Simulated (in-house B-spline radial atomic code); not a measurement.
**Cn⁷⁰⁺: excited configurations**

How much energy does it take to promote electrons of Cn⁷⁰⁺ to other shells? Each configuration is solved by itself and compared with the reference.

Program: in-house B-spline radial atomic code version 1. Level of theory: Dirac-Hartree-Fock, average of configuration, Fermi nucleus, basis-set limit. These are calculated values, not measurements, unless marked.

## (1) The atom as given

| Item | Value |
| --- | --- |
| element | copernicium (Z = 112) |
| charge | +70 |
| electrons | 42 |
| configuration | [Kr] 4d6 |
| Hamiltonian | Dirac-Coulomb |
| nucleus | Fermi, rms radius 6.072 fm |

Outer shells as boxes (Hund's rule):

[Kr] 4d6
```
[Kr] core
4d [↑↓][↑ ][↑ ][↑ ][↑ ]
```


The configuration is taken from the isoelectronic series, and need not be the lowest at this charge.

The run's settings:

```ini
Z = 112
electrons = 42.0
configuration = [Kr] 4d6
hamiltonian = dirac
method = hf
spin_polarised = False
nucleus = fermi
rms_radius = 6.071585889341805
mass_number = 285
atomic_mass = 285.177227
speed_of_light = 137.035999084
```

This reference run was done before. Its total energy is -43033.235929 hartree, and its levels are (the highest eight at most):

| orbital | occupation | energy (eV) | <r> (bohr) |
| --- | --- | --- | --- |
| 3p3/2 | 4 | -11687.7 | 0.1203 |
| 3d3/2 | 4 | -10940.7 | 0.1026 |
| 3d5/2 | 6 | -10476.2 | 0.1087 |
| 4s1/2 | 2 | -6888.07 | 0.2159 |
| 4p1/2 | 2 | -6648.19 | 0.2103 |
| 4p3/2 | 4 | -5739.18 | 0.2436 |
| 4d3/2 | 2.4 | -5397.82 | 0.2309 |
| 4d5/2 | 3.6 | -5238.97 | 0.2394 |

## (2) Configuration [Kr] 4d5 8s1

Changes to the settings of step 1:

```diff
@@ -2,3 +2,3 @@
 electrons = 42.0
-configuration = [Kr] 4d6
+configuration = [Kr] 4d5 8s1
 hamiltonian = dirac
```

Results of the run (chosen fields of its result record, rounded):

```text
{
  "status": "converged",
  "scf [iteration, energy, orbital gradient]": [
    [1, -42686.3976278, 18.6],
    [2, -42884.0756929, 1.94],
    [3, -42886.5395602, 0.851],
    [4, -42887.0146503, 0.372],
    [5, -42887.1258392, 0.0467],
    [6, -42887.1276042, 0.000262],
    [7, -42887.1276042, 5.16e-06],
    [8, -42887.1276042, 6.63e-08]
  ],
  "energy [hartree]": {"total": -42887.1276042, "kinetic": 62881.9198219, "nuclear": -112390.19701, "coulomb": 7104.2387213, "exact_exchange": -483.089137331},
  "breit [hartree]": {"gaunt": 84.7935, "retardation": -8.335969, "frequency_dependence": -2.556267},
  "qed [hartree]": {"uehling": -30.94647, "wichmann_kroll": 1.955432},
  "recoil [hartree]": 0.04243356,
  "orbitals [hartree, bohr; first row names the columns]": [
    ["name", "occ", "eps", "<r>"],
    ["1s1/2", 2.0, -7236.8603, 0.0098228],
    ["2s1/2", 2.0, -1610.0138, 0.040239],
    ["2p1/2", 2.0, -1571.1134, 0.03125],
    ["2p3/2", 4.0, -1171.9961, 0.044568],
    ["3s1/2", 2.0, -550.63305, 0.10566],
    ["3p1/2", 2.0, -532.44998, 0.097665],
    ["3p3/2", 4.0, -432.76366, 0.12014],
    ["3d3/2", 4.0, -405.41819, 0.1025],
    ["3d5/2", 6.0, -388.30631, 0.1086],
    ["4s1/2", 2.0, -255.66543, 0.21533],
    ["4p1/2", 2.0, -246.83623, 0.20974],
    ["4p3/2", 4.0, -213.21599, 0.24283],
    ["4d3/2", 2.0, -200.8747, 0.23004],
    ["4d5/2", 3.0, -194.98864, 0.23839],
    ["8s1/2", 1.0, -48.704474, 1.0939]
  ],
  "sum_r [bohr^k]": {"-1": 1004.373, "1": 6.380343, "2": 2.388126},
  "energy_minus_base [hartree]": 146.108325
}
```

Run time: 1.1 s. Hardware: 1 thread, shared host.

energy_minus_base is the energy less that of the reference run.

## (3) Configuration [Kr] 4d5 6s1

Changes to the settings of step 2:

```diff
@@ -2,3 +2,3 @@
 electrons = 42.0
-configuration = [Kr] 4d5 8s1
+configuration = [Kr] 4d5 6s1
 hamiltonian = dirac
```

Result record:

```text
{
  "status": "converged",
  "scf [iteration, energy, orbital gradient]": [
    [1, -42731.8556225, 18.8],
    [2, -42928.8488967, 1.94],
    [3, -42931.3375086, 0.849],
    [4, -42931.816443, 0.371],
    [5, -42931.9282193, 0.0469],
    [6, -42931.93002, 0.000256],
    [7, -42931.9300201, 5.06e-06],
    [8, -42931.9300201, 6.15e-08]
  ],
  "energy [hartree]": {"total": -42931.9300201, "kinetic": 62945.6480896, "nuclear": -112537.474358, "coulomb": 7143.39676843, "exact_exchange": -483.500519851},
  "breit [hartree]": {"gaunt": 84.85768, "retardation": -8.345356, "frequency_dependence": -2.554945},
  "qed [hartree]": {"uehling": -30.97109, "wichmann_kroll": 1.956826},
  "recoil [hartree]": 0.04249403,
  "orbitals [hartree, bohr; first row names the columns]": [
    ["name", "occ", "eps", "<r>"],
    ["1s1/2", 2.0, -7235.7267, 0.0098229],
    ["2s1/2", 2.0, -1608.9797, 0.04024],
    ["2p1/2", 2.0, -1570.0462, 0.031251],
    ["2p3/2", 4.0, -1170.9586, 0.04457],
    ["3s1/2", 2.0, -549.68685, 0.10567],
    ["3p1/2", 2.0, -531.48104, 0.097675],
    ["3p3/2", 4.0, -431.81931, 0.12016],
    ["3d3/2", 4.0, -404.45438, 0.10252],
    ["3d5/2", 6.0, -387.34909, 0.10862],
    ["4s1/2", 2.0, -254.82776, 0.21537],
    ["4p1/2", 2.0, -245.97655, 0.20981],
    ["4p3/2", 4.0, -212.38586, 0.24294],
    ["4d3/2", 2.0, -200.02883, 0.23016],
    ["4d5/2", 3.0, -194.1502, 0.23852],
    ["6s1/2", 1.0, -93.508507, 0.57083]
  ],
  "sum_r [bohr^k]": {"-1": 1005.689, "1": 5.858818, "2": 1.419006},
  "energy_minus_base [hartree]": 101.305909
}
```

Wall time 0.58 s (1 thread, shared host).

## (4) Configuration [Ar] 3d9 4s2 4p6 4d6 7d1

Changes to the settings of step 3:

```diff
@@ -2,3 +2,3 @@
 electrons = 42.0
-configuration = [Kr] 4d5 6s1
+configuration = [Ar] 3d9 4s2 4p6 4d6 7d1
 hamiltonian = dirac
```

Result record:

```text
{
  "status": "converged",
  "scf [iteration, energy, orbital gradient]": [
    [1, -42500.7102539, 18.7],
    [2, -42696.4128058, 1.71],
    [3, -42698.570949, 0.752],
    [4, -42698.9926378, 0.331],
    [5, -42699.093422, 0.0395],
    [6, -42699.0948352, 0.000246],
    [7, -42699.0948353, 4.74e-06],
    [8, -42699.0948353, 6.4e-08]
  ],
  "energy [hartree]": {"total": -42699.0948353, "kinetic": 62687.9992081, "nuclear": -111913.101686, "coulomb": 6999.5943971, "exact_exchange": -473.586754797},
  "breit [hartree]": {"gaunt": 84.29607, "retardation": -8.286381, "frequency_dependence": -2.555371},
  "qed [hartree]": {"uehling": -30.94317, "wichmann_kroll": 1.955316},
  "recoil [hartree]": 0.04240147,
  "orbitals [hartree, bohr; first row names the columns]": [
    ["name", "occ", "eps", "<r>"],
    ["1s1/2", 2.0, -7241.1179, 0.0098229],
    ["2s1/2", 2.0, -1614.1248, 0.04023],
    ["2p1/2", 2.0, -1575.288, 0.031243],
    ["2p3/2", 4.0, -1176.0165, 0.044546],
    ["3s1/2", 2.0, -553.17318, 0.10546],
    ["3p1/2", 2.0, -535.10255, 0.097454],
    ["3p3/2", 4.0, -434.92178, 0.11983],
    ["3d3/2", 3.6, -408.29307, 0.10207],
    ["3d5/2", 5.4, -391.05561, 0.10813],
    ["4s1/2", 2.0, -256.56721, 0.21467],
    ["4p1/2", 2.0, -247.85329, 0.20899],
    ["4p3/2", 4.0, -213.95204, 0.24196],
    ["4d3/2", 2.4, -201.60312, 0.2291],
    ["4d5/2", 3.6, -195.65078, 0.23746],
    ["7d3/2", 0.4, -57.857169, 0.87959],
    ["7d5/2", 0.6, -56.972136, 0.89394]
  ],
  "sum_r [bohr^k]": {"-1": 1000.113, "1": 6.285376, "2": 1.982949},
  "energy_minus_base [hartree]": 334.141094
}
```

Wall time 0.7 s (1 thread, shared host).

## (5) [Ar] 3d9 4s2 4p6 4d6 5s1

Changes to the settings of step 4:

```diff
@@ -2,3 +2,3 @@
 electrons = 42.0
-configuration = [Ar] 3d9 4s2 4p6 4d6 7d1
+configuration = [Ar] 3d9 4s2 4p6 4d6 5s1
 hamiltonian = dirac
```

Result record:

```text
{
  "status": "converged",
  "scf [iteration, energy, orbital gradient]": [
    [1, -42588.8116527, 19.3],
    [2, -42783.1498039, 1.71],
    [3, -42785.4746733, 0.75],
    [4, -42785.9238694, 0.329],
    [5, -42786.0296012, 0.0405],
    [6, -42786.0312118, 0.00023],
    [7, -42786.0312118, 4.94e-06],
    [8, -42786.0312118, 5.09e-08]
  ],
  "energy [hartree]": {"total": -42786.0312118, "kinetic": 62831.9469874, "nuclear": -112209.381093, "coulomb": 7066.24430944, "exact_exchange": -474.841415697},
  "breit [hartree]": {"gaunt": 84.46279, "retardation": -8.30825, "frequency_dependence": -2.551209},
  "qed [hartree]": {"uehling": -31.02019, "wichmann_kroll": 1.959681},
  "recoil [hartree]": 0.0424877,
  "orbitals [hartree, bohr; first row names the columns]": [
    ["name", "occ", "eps", "<r>"],
    ["1s1/2", 2.0, -7239.0413, 0.009823],
    ["2s1/2", 2.0, -1612.3374, 0.040231],
    ["2p1/2", 2.0, -1573.4048, 0.031245],
    ["2p3/2", 4.0, -1174.2118, 0.044549],
    ["3s1/2", 2.0, -551.58216, 0.10547],
    ["3p1/2", 2.0, -533.4471, 0.097473],
    ["3p3/2", 4.0, -433.31843, 0.11987],
    ["3d3/2", 3.6, -406.64672, 0.1021],
    ["3d5/2", 5.4, -389.42284, 0.10816],
    ["4s1/2", 2.0, -255.23796, 0.21478],
    ["4p1/2", 2.0, -246.44339, 0.20915],
    ["4p3/2", 4.0, -212.61871, 0.24231],
    ["4d3/2", 2.4, -200.21993, 0.22943],
    ["4d5/2", 3.6, -194.28668, 0.23782],
    ["5s1/2", 1.0, -144.27284, 0.37076]
  ],
  "sum_r [bohr^k]": {"-1": 1002.761, "1": 5.772464, "2": 1.252999},
  "energy_minus_base [hartree]": 247.204717
}
```

It took 0.61 s on 1 thread, shared host.

## (6) Configuration [Ar] 3d9 4s2 4p6 4d6 6f1

Changes to the settings of step 5:

```diff
@@ -2,3 +2,3 @@
 electrons = 42.0
-configuration = [Ar] 3d9 4s2 4p6 4d6 5s1
+configuration = [Ar] 3d9 4s2 4p6 4d6 6f1
 hamiltonian = dirac
```

Result record:

```text
{
  "status": "converged",
  "scf [iteration, energy, orbital gradient]": [
    [1, -42518.0760067, 18.7],
    [2, -42714.2592829, 1.72],
    [3, -42716.4724184, 0.755],
    [4, -42716.9037118, 0.332],
    [5, -42717.0064478, 0.04],
    [6, -42717.0079144, 0.000253],
    [7, -42717.0079144, 4.72e-06],
    [8, -42717.0079144, 6.5e-08]
  ],
  "energy [hartree]": {"total": -42717.0079144, "kinetic": 62704.6709412, "nuclear": -111969.571298, "coulomb": 7021.63244223, "exact_exchange": -473.739999649},
  "breit [hartree]": {"gaunt": 84.28282, "retardation": -8.285143, "frequency_dependence": -2.554772},
  "qed [hartree]": {"uehling": -30.94299, "wichmann_kroll": 1.955304},
  "recoil [hartree]": 0.04242467,
  "orbitals [hartree, bohr; first row names the columns]": [
    ["name", "occ", "eps", "<r>"],
    ["1s1/2", 2.0, -7240.6114, 0.0098229],
    ["2s1/2", 2.0, -1613.5862, 0.04023],
    ["2p1/2", 2.0, -1574.7594, 0.031242],
    ["2p3/2", 4.0, -1175.4716, 0.044545],
    ["3s1/2", 2.0, -552.60326, 0.10547],
    ["3p1/2", 2.0, -534.53375, 0.097456],
    ["3p3/2", 4.0, -434.35973, 0.11984],
    ["3d3/2", 3.6, -407.72686, 0.10208],
    ["3d5/2", 5.4, -390.48944, 0.10813],
    ["4s1/2", 2.0, -256.06069, 0.21472],
    ["4p1/2", 2.0, -247.34342, 0.20905],
    ["4p3/2", 4.0, -213.466, 0.24204],
    ["4d3/2", 2.4, -201.10663, 0.2292],
    ["4d5/2", 3.6, -195.15939, 0.23757],
    ["6f5/2", 0.42857, -75.523169, 0.61989],
    ["6f7/2", 0.57143, -75.028783, 0.62483]
  ],
  "sum_r [bohr^k]": {"-1": 1000.618, "1": 6.02108, "2": 1.537399},
  "energy_minus_base [hartree]": 316.228014
}
```

It took 0.82 s on 1 thread, shared host.

## (7) All configurations in order

| net move | configuration | energy above the reference (eV) | largest <r> (bohr) |
| --- | --- | --- | --- |
| 4d → 6s | [Kr] 4d5 6s1 | 2756.67 | 0.571 |
| 4d → 8s | [Kr] 4d5 8s1 | 3975.81 | 1.09 |
| 3d → 5s | [Ar] 3d9 4s2 4p6 4d6 5s1 | 6726.78 | 0.371 |
| 3d → 6f | [Ar] 3d9 4s2 4p6 4d6 6f1 | 8605.00 | 0.625 |
| 3d → 7d | [Ar] 3d9 4s2 4p6 4d6 7d1 | 9092.44 | 0.894 |

Quantum defects of the promoted electron, δ = n − ζ/√(−2ε) with ζ = 71 and ε its orbital energy in hartree:

| promotion | δ |
| --- | --- |
| 4d → 6s | 0.808 |
| 4d → 8s | 0.806 |
| 3d → 5s | 0.820 |
| 3d → 6f | 0.212 |
| 3d → 7d | 0.369 |

The energies run from 2756.67 eV (4d → 6s) to 9092.44 eV (3d → 7d). Koopmans' estimate of the ionisation threshold is 5238.97 eV; 3 configurations exceed it and could autoionise. The defect is largest for 5s (0.82) and least for 6f (0.21): low angular momentum penetrates the core, high angular momentum stays outside it. Two partly filled shells share a symmetry and can mix in the average, which may lower the energy, for: 3d → 5s; 3d → 6f; 3d → 7d. These are averages over configurations, without correlation, not spectroscopic levels.
